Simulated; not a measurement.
**PBE/def2-SVP run of BSiH4O2F (SMILES O[SiH2]B(O)F)**

What is the vertical singlet–triplet gap of BSiH4O2F at PBE/def2-SVP? 

Program for the calculation: unnamed code.

127 further runs of the same task are left out: 127 set aside as unsound or not needed. Runs told in other sessions of the task aren't counted.

### 1 The structure to begin with

BSiH4O2F: 9 atoms, total charge 0, spin state singlet. SMILES: `O[SiH2]B(O)F`. Geometry: relaxed at PBE0-D4/def2-TZVP. This is one conformer, not always the lowest.

Bond lengths: O1–Si2 1.653 Å, Si2–B3 2.035 Å, B3–O4 1.347 Å, B3–F5 1.342 Å, O1–H6 0.958 Å, Si2–H7 1.484 Å, Si2–H8 1.493 Å, O4–H9 0.965 Å. Some angles: O1–Si2–B3 110.9°, Si2–B3–O4 121.6°, Si2–B3–F5 119.7°, O4–B3–F5 118.7°, O1–Si2–H7 106.4°, O1–Si2–H8 111.4°, B3–Si2–H7 111.6°, B3–Si2–H8 108.7°, Si2–O1–H6 117.1°, B3–O4–H9 113.7°.

### 2 The energy at PBE/def2-SVP

The input, in.yaml:

```yaml
basis:
  gaussian: {orbitals: def2-SVP}
crystal:
  periodic: [false, false, false]
  atoms:
    - {symbol: O, position_ang: [1.152500, 0.650100, 1.703000]}
    - {symbol: Si, position_ang: [0.837600, -0.439800, 0.500200]}
    - {symbol: B, position_ang: [-0.701500, 0.194000, -0.670900]}
    - {symbol: O, position_ang: [-0.968000, -0.381600, -1.859000]}
    - {symbol: F, position_ang: [-1.488500, 1.196900, -0.250400]}
    - {symbol: H, position_ang: [0.401000, 1.098100, 2.092900]}
    - {symbol: H, position_ang: [2.093300, -0.579800, -0.278100]}
    - {symbol: H, position_ang: [0.493300, -1.781600, 1.056300]}
    - {symbol: H, position_ang: [-1.731300, -0.002600, -2.311100]}
hamiltonian: {xc: pbe}
accuracy: high
output: {orbitals: {seedname: orbitals}}
```

Started as:

```
$ dft run in.yaml --threads 1 --pin off --max-ram 3480MiB --events-out events.jsonl --progress --plain --runs-dir runs
```

Log:

```text
Warning: RAYON_NUM_THREADS=1 ignored (pool sized by the plan → 1); use --threads N
Functional definition: PBE
  name "PBE"
  parameter kappa = 0.804
  parameter beta = 0.06672455060314922
  exchange = pbe_x(kappa = kappa, mu = beta*pi^2/3)
  correlation = pbe_c(beta = beta)
2070 factors; integrals over basis functions are off by at most 6.6e-9 eV
mean field evaluation 1: about -15404.1181 eV, gradient 7.3e1 eV
mean field evaluation 2: about -15366.1173 eV, gradient 1.6e2 eV
mean field evaluation 4: about -15413.0488 eV, gradient 9.9e0 eV
mean field evaluation 8: about -15413.1926 eV, gradient 9.5e-1 eV
mean field evaluation 16: about -15413.1944 eV, gradient 1.9e-5 eV
mean field -15413.19444723 eV, -566.4244484972 hartree, gradient 8.1e-8 eV, S^2 0.000000; 0 other end points of the search recorded, 0 dependent functions left out
reference -15413.19445073 eV, -566.4244486258 hartree; 24, 24 occupied and 70, 70 virtual orbitals, 2070 factors
Total energy: -15413.19445073 eV, -566.4244486258 hartree
```

Wall time 6.9 s (1 thread of Arm Neoverse V2, shared host); peak memory 0.24 GiB.

### 3 The triplet

The input, run.yaml:

```yaml
crystal:
  periodic: [false, false, false]
  atoms:
    - symbol: O
      position_ang: [1.152500, 0.650100, 1.703000]
    - symbol: Si
      position_ang: [0.837600, -0.439800, 0.500200]
    - symbol: B
      position_ang: [-0.701500, 0.194000, -0.670900]
    - symbol: O
      position_ang: [-0.968000, -0.381600, -1.859000]
    - symbol: F
      position_ang: [-1.488500, 1.196900, -0.250400]
    - symbol: H
      position_ang: [0.401000, 1.098100, 2.092900]
    - symbol: H
      position_ang: [2.093300, -0.579800, -0.278100]
    - symbol: H
      position_ang: [0.493300, -1.781600, 1.056300]
    - symbol: H
      position_ang: [-1.731300, -0.002600, -2.311100]
basis:
  gaussian:
    orbitals: def2-SVP
magnetization:
  spin_polarized: true
  initial_magnetization: 2
hamiltonian:
  xc: {name: PBE}
accuracy: high
output: {orbitals: {seedname: orbitals}}
```

Started as:

```
$ dft run run.yaml --threads 1 --pin off --max-ram 3480MiB --events-out events.jsonl --progress --plain --runs-dir runs
```

Log, shortened:

```text
Warning: RAYON_NUM_THREADS=1 ignored (pool sized by the plan → 1); use --threads N
[... 6 set-up lines as earlier in the session ...]
2070 factors; integrals over basis functions are off by at most 6.6e-9 eV
mean field evaluation 1: about -15398.8712 eV, gradient 5.1e1 eV
mean field evaluation 2: about -15336.2313 eV, gradient 1.2e2 eV
mean field evaluation 4: about -15407.3470 eV, gradient 1.4e1 eV
mean field evaluation 8: about -15408.0795 eV, gradient 2.8e-1 eV
mean field evaluation 16: about -15408.0763 eV, gradient 3.0e-4 eV
mean field evaluation 32: about -15405.9630 eV, gradient 1.0e1 eV
mean field -15408.07626094 eV, -566.2363586203 hartree, gradient 3.5e-8 eV, S^2 2.002966; 6 other end points of the search recorded, 0 dependent functions left out
reference -15408.07626448 eV, -566.2363587506 hartree; 25, 23 occupied and 69, 71 virtual orbitals, 2070 factors
Total energy: -15408.07626448 eV, -566.2363587506 hartree
```

Run time: 17 s. Hardware: 1 thread of Arm Neoverse V2, shared host; peak memory 0.32 GiB.

### 4 Outcome

At PBE/def2-SVP:

| quantity | value |
| --- | --- |
| singlet: total energy | -566.42445 Eh |
| singlet: HOMO energy | -6.46 eV |
| singlet: LUMO energy | -1.17 eV |
| singlet: HOMO–LUMO gap | 5.29 eV |
| triplet: total energy | -566.23636 Eh |
| triplet: HOMO energy (highest over α and β) | -1.70 eV |
| triplet: ⟨S²⟩ | 2.003 |
| vertical energy of the triplet above the singlet | 5.118 eV |

What this shows: At this shape the triplet lies 5.12 eV (494 kJ/mol) above the singlet.
